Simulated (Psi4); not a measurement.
**RbF (SMILES [F][Rb]) at MP2/def2-TZVP (core potential, sweep point 8)**

Aim: the vertical ionisation energy of RbF at MP2/def2-TZVP (core potential, sweep point 8), from 2 runs. 

The results are computed with Psi4 1.11.

2 further runs of the same task are left out: 2 set aside as unsound or not needed.

## (1) The system as given

RbF has 2 atoms, charge 0, and is taken as a singlet. SMILES: `[F][Rb]`. The shape comes from GFN2-xTB, which is rough for such elements, and wasn't checked as a minimum.

Bond lengths: F1–Rb2 2.198 Å.

## (2) The energy at MP2/def2-TZVP (core potential, sweep point 8)

job.in

```
memory 1600 mb

molecule system {
  F      0.000000     0.000000     0.000000
  Rb     0.000000     0.000000     2.197590
  symmetry c1
}

set {
  basis def2-TZVP
  reference rhf
  puream true
  scf_type pk
  num_frozen_docc 1
  mp2_type conv
}

energy('mp2')
```

Command:

```bash
$ psi4 job.in job.out -n 1
```

job.out (excerpt; [...] marks lines left out):

```text
[...]
    !!!  WARNING: ECP capability is in beta. Please check occupations closely.  !!!
[...]
  Running in c1 symmetry.
[...]
  Nuclear repulsion =   19.504709278923730
[...]
  Multiplicity = 1
[...]
  Nalpha       = 9
  Nbeta        = 9
[...]
    Number of basis functions: 64
[...]
   @RHF iter   1:  -123.20219885140004   -1.02193e+00   8.40667e-03 DIIS/ADIIS
[...]
   @RHF iter  10:  -123.31421190695673   -1.33582e-12   2.34659e-09 DIIS
[...]
    Orbital Energies [Eh]
    ---------------------
    Doubly Occupied:
       1A    -26.044389     2A     -1.540815     3A     -1.316979
       4A     -0.777506     5A     -0.777506     6A     -0.768174
       7A     -0.414520     8A     -0.414520     9A     -0.409243
[...]
  @RHF Final Energy:  -123.31421190695673
   => Energetics <=
    Nuclear Repulsion Energy =             19.5047092789237304
    One-Electron Energy =                -220.7105386169391181
    Two-Electron Energy =                  77.8916174310586484
    Total Energy =                       -123.3142119069567286
[...]
 Multipole Moments:
 ------------------------------------------------------------------------------------
     Multipole            Electronic (a.u.)      Nuclear  (a.u.)        Total (a.u.)
 ------------------------------------------------------------------------------------
 L = 1.  Multiply by 2.5417464519 to convert [e a0] to [Debye]
 Dipole X            :          0.0000000            0.0000000            0.0000000
 Dipole Y            :          0.0000000            0.0000000            0.0000000
 Dipole Z            :         27.0975292          -23.7084696            3.3890595
 Magnitude           :                                                    3.3890595
[...]
	SCS-MP2 Total Energy (a.u.)        :  -123.64318119554763
	SOS-MP2 Total Energy (a.u.)        :  -123.61261883976452
	SCSN-MP2 Total Energy (a.u.)       :  -123.47558114549145
[...]
	SOS-PI-MP2 Total Energy (a.u.)     :  -123.66235332856583
[...]
	MP2 Total Energy (a.u.)            :  -123.65457141831250
[...]
```

Wall time 2.2 s (1 thread of Intel Xeon at 2.60GHz (Ice Lake), shared host); peak memory 0.26 GiB.

## (3) The doublet cation at the same level

frb.in

```
memory 1.6 GB

molecule {
  1 2
  F      0.000000     0.000000     0.000000
  Rb     0.000000     0.000000     2.197590
  symmetry c1
}

set {
  basis           def2-TZVP
  reference       uhf
  puream          true
  scf_type        pk
  num_frozen_docc 1
  mp2_type        conv
  maxiter         150
}

energy("mp2")
```

Command:

```bash
$ psi4 frb.in frb.out -n 1
```

frb.out (excerpt; [...] marks lines left out):

```text
[...]
    !!!  WARNING: ECP capability is in beta. Please check occupations closely.  !!!
[...]
  Running in c1 symmetry.
[...]
  Nuclear repulsion =   19.504709278923730
[...]
  Multiplicity = 2
[...]
  Nalpha       = 9
  Nbeta        = 8
[...]
    Number of basis functions: 64
[...]
   @UHF iter   1:  -122.97070246267077   -7.90439e-01   3.76390e-03 ADIIS/DIIS
[...]
   @UHF iter  11:  -123.04188416464457   -1.36424e-12   5.24381e-09 DIIS
[...]
   @S^2 Observed:                7.544285348E-01
[...]
  @UHF Final Energy:  -123.04188416464457
   => Energetics <=
    Nuclear Repulsion Energy =             19.5047092789237304
    One-Electron Energy =                -213.7982388787801824
    Two-Electron Energy =                  71.2516454352118700
    Total Energy =                       -123.0418841646445713
  UHF NO Occupations:
  HONO-2 :    7  A 1.9996863
  HONO-1 :    8  A 1.9986697
[...]
 Multipole Moments:
 ------------------------------------------------------------------------------------
     Multipole            Electronic (a.u.)      Nuclear  (a.u.)        Total (a.u.)
 ------------------------------------------------------------------------------------
 L = 1.  Multiply by 2.5417464519 to convert [e a0] to [Debye]
 Dipole X            :         -0.0000000            0.0000000           -0.0000000
 Dipole Y            :         -0.0000000            0.0000000           -0.0000000
 Dipole Z            :         24.3621940          -23.7084696            0.6537244
 Magnitude           :                                                    0.6537244
[...]
	SCS-MP2 Total Energy (a.u.)        :  -123.29925262242431
	SOS-MP2 Total Energy (a.u.)        :  -123.27704583904723
	SCSN-MP2 Total Energy (a.u.)       :  -123.15913598087546
[...]
	SOS-PI-MP2 Total Energy (a.u.)     :  -123.31623945144767
[...]
	MP2 Total Energy (a.u.)            :  -123.30447257677798
[...]
```

Run time: 2.5 s. Hardware: 1 thread of Intel Xeon at 2.60GHz (Ice Lake), shared host; peak memory 0.26 GiB.

## (4) Results

At MP2/def2-TZVP (core potential, sweep point 8), 1 core orbital frozen:

| quantity | value |
| --- | --- |
| singlet RbF: total energy | -123.65457 Eh |
| singlet RbF: HOMO energy (Hartree–Fock orbitals) | -11.14 eV |
| singlet RbF: LUMO energy (Hartree–Fock orbitals) | -0.06 eV |
| singlet RbF: HOMO–LUMO gap (Hartree–Fock orbitals) | 11.07 eV |
| singlet RbF: correlation energy (1 core orbital frozen) | -340.4 mEh |
| doublet cation: total energy | -123.30447 Eh |
| doublet cation: HOMO energy (Hartree–Fock orbitals) (highest over α and β) | -24.65 eV |
| doublet cation: LUMO energy (Hartree–Fock orbitals) (lowest over α and β) | -4.66 eV |
| doublet cation: correlation energy (1 core orbital frozen) | -262.6 mEh |
| doublet cation: ⟨S²⟩ of the reference determinant | 0.754 |
| vertical ionisation energy (to the doublet cation) | 9.527 eV |

In words: The vertical ionisation energy comes to 9.53 eV (919 kJ/mol).
